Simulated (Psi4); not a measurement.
# AsH2 (SMILES [AsH2]): UHSE06/cc-pVTZ

What is the energy change on altering one bond length of AsH2 at UHSE06/cc-pVTZ? 

Program for the calculation: Psi4 1.11.

4 further runs of the same task are left out: 3 that didn't finish, 1 set aside as unsound or not needed.

### 1 The system as given

AsH2 has 3 atoms, charge 0, and is taken as a doublet. As SMILES, `[AsH2]`. The coordinates come from a PBE0-D4/def2-TZVP relaxation.

Bond lengths: As1–H2 1.526 Å, As1–H3 1.526 Å. Angles: H2–As1–H3 90.7°.

### 2 The energy at UHSE06/cc-pVTZ

Input file input.in:

```
memory 2200 MB

molecule mol {
  0 2
  As
  H 1 r2
  H 1 r3 2 a3

  r2 = 1.526345
  r3 = 1.526354
  a3 = 90.69861
  symmetry c1
}

set globals {
  basis                cc-pVTZ
  reference            uks
  puream               true
  e_convergence        1e-09
  d_convergence        1e-08
  scf_type             pk
  dft_radial_points    99
  dft_spherical_points 590
  maxiter              100
}

E, wfn = energy("hse06", return_wfn=True)
oeprop(wfn, "QUADRUPOLE", "MULLIKEN_CHARGES", "WIBERG_LOWDIN_INDICES")
print_variables()
```

On the command line:

```bash
psi4 -i input.in -o input.out -n 1
```

input.out:

```text
Psi4 1.11 release

   => Loading Basis Set <=

    Name: CC-PVTZ
    Role: ORBITAL
    Keyword: BASIS

         ---------------------------------------------------------
                                   SCF
                              UKS Reference
                        1 Threads,   2098 MiB Core
         ---------------------------------------------------------

  ==> Geometry <==

    Molecular point group: c1
    Full point group: Cs

    Geometry (in Angstrom), charge = 0, multiplicity = 2:

       Center              X                  Y                   Z               Mass
    ------------   -----------------  -----------------  -----------------  -----------------
         AS           0.019992702213     0.019750286579     0.000000000000    74.921594570000
         H            0.019992702213    -1.506594713421     0.000000000000     1.007825032230
         H           -1.506247837410     0.038360727965     0.000000000000     1.007825032230

  Running in c1 symmetry.

  Rotational constants: A =      7.46381  B =      7.09317  C =      3.63689 [cm^-1]
  Rotational constants: A = 223759.50119  B = 212647.78402  C = 109031.09021 [MHz]
  Nuclear repulsion =   23.125516259395312

  Charge       = 0
  Multiplicity = 2
  Electrons    = 35
  Nalpha       = 18
  Nbeta        = 17

  ==> Algorithm <==

  SCF Algorithm Type is PK.
  DIIS enabled.
  MOM disabled.
  Fractional occupation disabled.
  Guess Type is SAD.
  Energy threshold   = 1.00e-09
  Density threshold  = 1.00e-08
  Integral threshold = 1.00e-12

  ==> Primary Basis <==

  Basis Set: CC-PVTZ
    Blend: CC-PVTZ
    Number of shells: 27
    Number of basis functions: 71
    Number of Cartesian functions: 79
    Spherical Harmonics?: true
    Max angular momentum: 3

  ==> DFT Potential <==

   => LibXC <=

    Version 7.1.2

   => Composite Functional: HSE06 <=

    HSE06 Hyb-GGA Exchange-Correlation Functional

    Deriv               =              1
    GGA                 =           TRUE
    Meta                =          FALSE

    Exchange Hybrid     =           TRUE
    MP2 Hybrid          =          FALSE

   => Exchange Functionals <=

    1.0000   short-range part of the PBE (default w=0 gives PBEh) [omega = 0.1100]
    -0.2500   short-range part of the PBE (default w=0 gives PBEh) [omega = 0.1100]

   => Exact (HF) Exchange <=

    -0.2500            HF,LR [omega = 0.1100]
    0.2500               HF

   => Correlation Functionals <=

    1.0000   Perdew, Burke & Ernzerhof

   => LibXC Density Thresholds  <==

    XC_HYB_GGA_XC_HSE06:  1.00E-15

   => Molecular Quadrature <=

    Radial Scheme          =       TREUTLER
    Pruning Scheme         =           NONE
    Nuclear Scheme         =       TREUTLER

    Blocking Scheme        =         OCTREE
    BS radius alpha        =              1
    Pruning alpha          =              1
    Radial Points          =             99
    Spherical Points       =            590
    Total Points           =         167455
    Total Blocks           =           1295
    Max Points             =            256
    Max Functions          =             71
    Weights Tolerance      =       1.00E-15

  ==> Integral Setup <==

  Using in-core PK algorithm.
   Calculation information:
      Number of atoms:                   3
      Number of AO shells:              27
      Number of primitives:            135
      Number of atomic orbitals:        79
      Number of basis functions:        71

      Integral cutoff                 1.00e-12
      Number of threads:                 1

  Performing in-core PK
  Using 9803538 doubles for integral storage.
  We computed 71631 shell quartets total.
  Whereas there are 71631 unique shell quartets.

  Computing range-separated integrals for PK
  We computed 71631 wK shell quartets total.
  Whereas there are 71631 wK unique shell quartets.

  ==> DiskJK: Disk-Based J/K Matrices <==

    J tasked:                  Yes
    K tasked:                  Yes
    wK tasked:                 Yes
    Omega:               1.100E-01
    Memory [MiB]:             1233
    Schwarz Cutoff:          1E-12

  Cached 100.0% of DFT collocation blocks in 0.332 [GiB].

  Minimum eigenvalue in the overlap matrix is 3.4852750156E-03.
  Reciprocal condition number of the overlap matrix is 7.7462254211E-04.
    Using symmetric orthogonalization.

  ==> Pre-Iterations <==

  SCF Guess: Superposition of Atomic Densities via on-the-fly atomic UHF (no occupation information).

   -------------------------
    Irrep   Nso     Nmo
   -------------------------
     A         71      71
   -------------------------
    Total      71      71
   -------------------------

  ==> Iterations <==

                        Total Energy        Delta E     RMS |[F,P]|

   @UKS iter SAD: -2233.56535432033479   -2.23357e+03   0.00000e+00
   @UKS iter   1: -2235.85602787601510   -2.29067e+00   2.76673e-02 ADIIS/DIIS
   @UKS iter   2: -2235.65808764515123    1.97940e-01   3.50072e-02 ADIIS/DIIS
   @UKS iter   3: -2236.79310642808514   -1.13502e+00   7.98695e-04 ADIIS/DIIS
   @UKS iter   4: -2236.79417324360929   -1.06682e-03   1.60836e-04 ADIIS/DIIS
   @UKS iter   5: -2236.79424953500484   -7.62914e-05   2.49160e-05 DIIS
   @UKS iter   6: -2236.79425175108872   -2.21608e-06   1.05141e-05 DIIS
   @UKS iter   7: -2236.79425227059437   -5.19506e-07   2.06509e-06 DIIS
   @UKS iter   8: -2236.79425231394680   -4.33524e-08   4.15338e-07 DIIS
   @UKS iter   9: -2236.79425231636333   -2.41653e-09   7.91952e-08 DIIS
   @UKS iter  10: -2236.79425231642244   -5.91172e-11   1.14775e-08 DIIS
   @UKS iter  11: -2236.79425231642244    0.00000e+00   1.77720e-09 DIIS
  Energy and wave function converged.

  ==> Post-Iterations <==

   Electrons on quadrature grid:
      Nalpha   =   18.0000000660 ; deviation = 6.602e-08
      Nbeta    =   17.0000000690 ; deviation = 6.899e-08
      Ntotal   =   35.0000001350 ; deviation = 1.350e-07

   @Spin Contamination Metric:   4.389814314E-03
   @S^2 Expected:                7.500000000E-01
   @S^2 Observed:                7.543898143E-01
   @S   Expected:                5.000000000E-01
   @S   Observed:                5.000000000E-01

    Orbital Energies [Eh]
    ---------------------

    Alpha Occupied:

       1A   -426.234015     2A    -53.976976     3A    -48.217359
       4A    -48.215225     5A    -48.214302     6A     -7.061227
       7A     -5.101408     8A     -5.096376     9A     -5.093108
      10A     -1.660111    11A     -1.659174    12A     -1.656463
      13A     -1.654890    14A     -1.652933    15A     -0.630679
      16A     -0.365189    17A     -0.302459    18A     -0.237528

    Alpha Virtual:

      19A      0.003123    20A      0.019754    21A      0.160987
      22A      0.168976    23A      0.196333    24A      0.201487
      25A      0.231922    26A      0.232453    27A      0.236978
      28A      0.312969    29A      0.355827    30A      0.441146
      31A      0.519389    32A      0.718212    33A      0.761473
      34A      0.783343    35A      0.831278    36A      0.991177
      37A      1.060767    38A      1.128729    39A      1.260929
      40A      1.275704    41A      1.276557    42A      1.283339
      43A      1.331109    44A      1.348111    45A      1.402847
      46A      1.405413    47A      1.414976    48A      1.447979
      49A      1.491268    50A      1.501548    51A      1.536039
      52A      1.922969    53A      2.271216    54A      2.594037
      55A      3.049395    56A      3.162721    57A      3.192126
      58A      3.253937    59A      3.298895    60A      3.437020
      61A      3.488354    62A      3.518593    63A      3.637770
      64A      3.853472    65A      3.873096    66A      3.873645
      67A      3.890831    68A      4.043464    69A      4.084989
      70A      4.665025    71A      4.811717

    Beta Occupied:

       1A   -426.232439     2A    -53.976345     3A    -48.214710
       4A    -48.213892     5A    -48.213828     6A     -7.058406
       7A     -5.095260     8A     -5.093099     9A     -5.092122
      10A     -1.654797    11A     -1.654429    12A     -1.654346
      13A     -1.651729    14A     -1.651619    15A     -0.599691
      16A     -0.359823    17A     -0.289882

    Beta Virtual:

      18A     -0.130544    19A      0.009141    20A      0.029549
      21A      0.173494    22A      0.183452    23A      0.221855
      24A      0.233458    25A      0.240593    26A      0.269658
      27A      0.273423    28A      0.317007    29A      0.366070
      30A      0.462671    31A      0.528309    32A      0.731092
      33A      0.766768    34A      0.805599    35A      0.839001
      36A      1.001581    37A      1.085997    38A      1.158626
      39A      1.284021    40A      1.285495    41A      1.311258
      42A      1.314459    43A      1.369654    44A      1.371429
      45A      1.420683    46A      1.422393    47A      1.431037
      48A      1.482045    49A      1.498164    50A      1.509252
      51A      1.547299    52A      1.931174    53A      2.276057
      54A      2.593465    55A      3.056805    56A      3.161867
      57A      3.190886    58A      3.254189    59A      3.299217
      60A      3.434669    61A      3.492034    62A      3.522613
      63A      3.634576    64A      3.854804    65A      3.869462
      66A      3.872460    67A      3.892151    68A      4.042436
      69A      4.084460    70A      4.664956    71A      4.813443

    Final Occupation by Irrep:
              A
    DOCC [    17 ]
    SOCC [     1 ]
    NA   [    18 ]
    NB   [    17 ]

  @UKS Final Energy: -2236.79425231642244

   => Energetics <=

    Nuclear Repulsion Energy =             23.1255162593953116
    One-Electron Energy =               -3161.4204999351159131
    Two-Electron Energy =                 965.0053074138237434
    DFT Exchange-Correlation Energy =     -63.5045760545257565
    Empirical Dispersion Energy =           0.0000000000000000
    VV10 Nonlocal Energy =                  0.0000000000000000
    Total Energy =                      -2236.7942523164228987

  UHF NO Occupations:
  HONO-2 :   16  A 1.9996084
  HONO-1 :   17  A 1.9984488
  HONO-0 :   18  A 1.0000000
  LUNO+0 :   19  A 0.0015512
  LUNO+1 :   20  A 0.0003916
  LUNO+2 :   21  A 0.0002348
  LUNO+3 :   22  A 0.0000079

Computation Completed

Properties will be evaluated at   0.000000,   0.000000,   0.000000 [a0]

Properties computed using the SCF density matrix

 Multipole Moments:

 ------------------------------------------------------------------------------------
     Multipole            Electronic (a.u.)      Nuclear  (a.u.)        Total (a.u.)
 ------------------------------------------------------------------------------------

 L = 1.  Multiply by 2.5417464519 to convert [e a0] to [Debye]
 Dipole X            :          1.4734532           -1.5618510           -0.0883978
 Dipole Y            :          1.4555807           -1.5429132           -0.0873326
 Dipole Z            :         -0.0000000            0.0000000           -0.0000000
 Magnitude           :                                                    0.1242624

 ------------------------------------------------------------------------------------

	total time  =        108 seconds =       1.80 minutes

Properties will be evaluated at   0.000000,   0.000000,   0.000000 [a0]
OEProp: No title given, name of density matrix used for the following properties is 'SCF alpha density'

 Multipole Moments:

 ------------------------------------------------------------------------------------
     Multipole            Electronic (a.u.)      Nuclear  (a.u.)        Total (a.u.)
 ------------------------------------------------------------------------------------

 L = 1.  Multiply by 2.5417464519 to convert [e a0] to [Debye]
 Dipole X            :          1.4734532           -1.5618510           -0.0883978
 Dipole Y            :          1.4555807           -1.5429132           -0.0873326
 Dipole Z            :         -0.0000000            0.0000000           -0.0000000
 Magnitude           :                                                    0.1242624

 L = 2.  Multiply by 1.3450342976 to convert [e a0^2] to [Debye ang]
 Quadrupole XX       :        -22.7119948            8.1505006          -14.5614942
 Quadrupole XY       :         -0.2101477           -0.2673700           -0.4775177
 Quadrupole XZ       :          0.0000000            0.0000000            0.0000000
 Quadrupole YY       :        -22.7067717            8.1569249          -14.5498468
 Quadrupole YZ       :          0.0000000            0.0000000            0.0000000
 Quadrupole ZZ       :        -14.7716680            0.0000000          -14.7716680
 Traceless XX        :         -2.6485167            2.7146921            0.0661754
 Traceless YY        :         -2.6432935            2.7211164            0.0778229
 Traceless ZZ        :          5.2918102           -5.4358085           -0.1439983

 ------------------------------------------------------------------------------------
  Mulliken Charges: (a.u.)
   Center  Symbol    Alpha    Beta     Spin     Total
       1    AS    17.02677 15.95306  1.07371  0.02017
       2     H     0.48661  0.52347 -0.03685 -0.01008
       3     H     0.48661  0.52347 -0.03686 -0.01008

   Total alpha = 18.00000, Total beta = 17.00000, Total charge = -0.00000

  Wiberg Bond Indices using Orthogonal Lowdin Orbitals:

  Total Bond Index:
  Irrep: 1 Size: 3 x 3

                 1                   2                   3

    1     0.00000000000000     1.18771408545619     1.18770827310922
    2     1.18771408545619     0.00000000000000     0.05452402268826
    3     1.18770827310922     0.05452402268826     0.00000000000000

  Alpha Contribution:
  Irrep: 1 Size: 3 x 3

                 1                   2                   3

    1     0.00000000000000     0.61767094263289     0.61766737845164
    2     0.61767094263289     0.00000000000000     0.02789860257750
    3     0.61766737845164     0.02789860257750     0.00000000000000

  Beta Contribution:
  Irrep: 1 Size: 3 x 3

                 1                   2                   3

    1     0.00000000000000     0.57004314282331     0.57004089465758
    2     0.57004314282331     0.00000000000000     0.02662542011075
    3     0.57004089465758     0.02662542011075     0.00000000000000

  Atomic Valences:

 #  #
 Irrep: 1
      1:    2.375422358565411
      2:    1.242238108144448
      3:    1.242232295797477

  Variable Map:
  ----------------------------------------------------------------------------
  "CURRENT ENERGY"              =>   -2236.794252316422
  "CURRENT REFERENCE ENERGY"    =>   -2236.794252316422
  "DD SOLVATION ENERGY"         =>       0.000000000000
  "DFT FUNCTIONAL TOTAL ENERGY" =>   -2236.794252316423
  "DFT TOTAL ENERGY"            =>   -2236.794252316423
  "DFT VV10 ENERGY"             =>       0.000000000000
  "DFT XC ENERGY"               =>     -63.504576054526
  "GRID ELECTRONS ALPHA"        =>      18.000000066025
  "GRID ELECTRONS BETA"         =>      17.000000068992
  "GRID ELECTRONS TOTAL"        =>      35.000000135016
  "NUCLEAR REPULSION ENERGY"    =>      23.125516259395
  "ONE-ELECTRON ENERGY"         =>   -3161.420499935116
  "PCM POLARIZATION ENERGY"     =>       0.000000000000
  "PE ENERGY"                   =>       0.000000000000
  "SCF ITERATION ENERGY"        =>   -2236.794252316422
  "SCF ITERATIONS"              =>      11.000000000000
  "SCF TOTAL ENERGY"            =>   -2236.794252316422
  "TWO-ELECTRON ENERGY"         =>     965.005307413824
  "XC GRID RADIAL POINTS"       =>      99.000000000000
  "XC GRID SPHERICAL POINTS"    =>     590.000000000000
  "XC GRID TOTAL POINTS"        =>  167455.000000000000

  Array Variable Map:
  ----------------------------------------------------------------------------
  "CURRENT DIPOLE"              =>      -0.088397798815 ... -0.000000000000 1 by 3
  "DIPOLE"                      =>      -0.088397798815 ... -0.000000000000 1 by 3
  "QUADRUPOLE"                  =>     -14.561494234741 ... -14.771667994206 1 by 6
  "SCF DIPOLE"                  =>      -0.088397798815 ... -0.000000000000 1 by 3
  "SCF TOTAL ENERGIES"          =>   -2233.565354320335 ... -2236.794252316422 1 by 12

    Psi4 run time: 0:01:48.56
```

It took 1.9 min on 1 thread of Intel Xeon at 2.50GHz (Skylake/Cascade Lake), shared host; peak memory 1.4 GiB.

(Continued in part 2 of 2.)
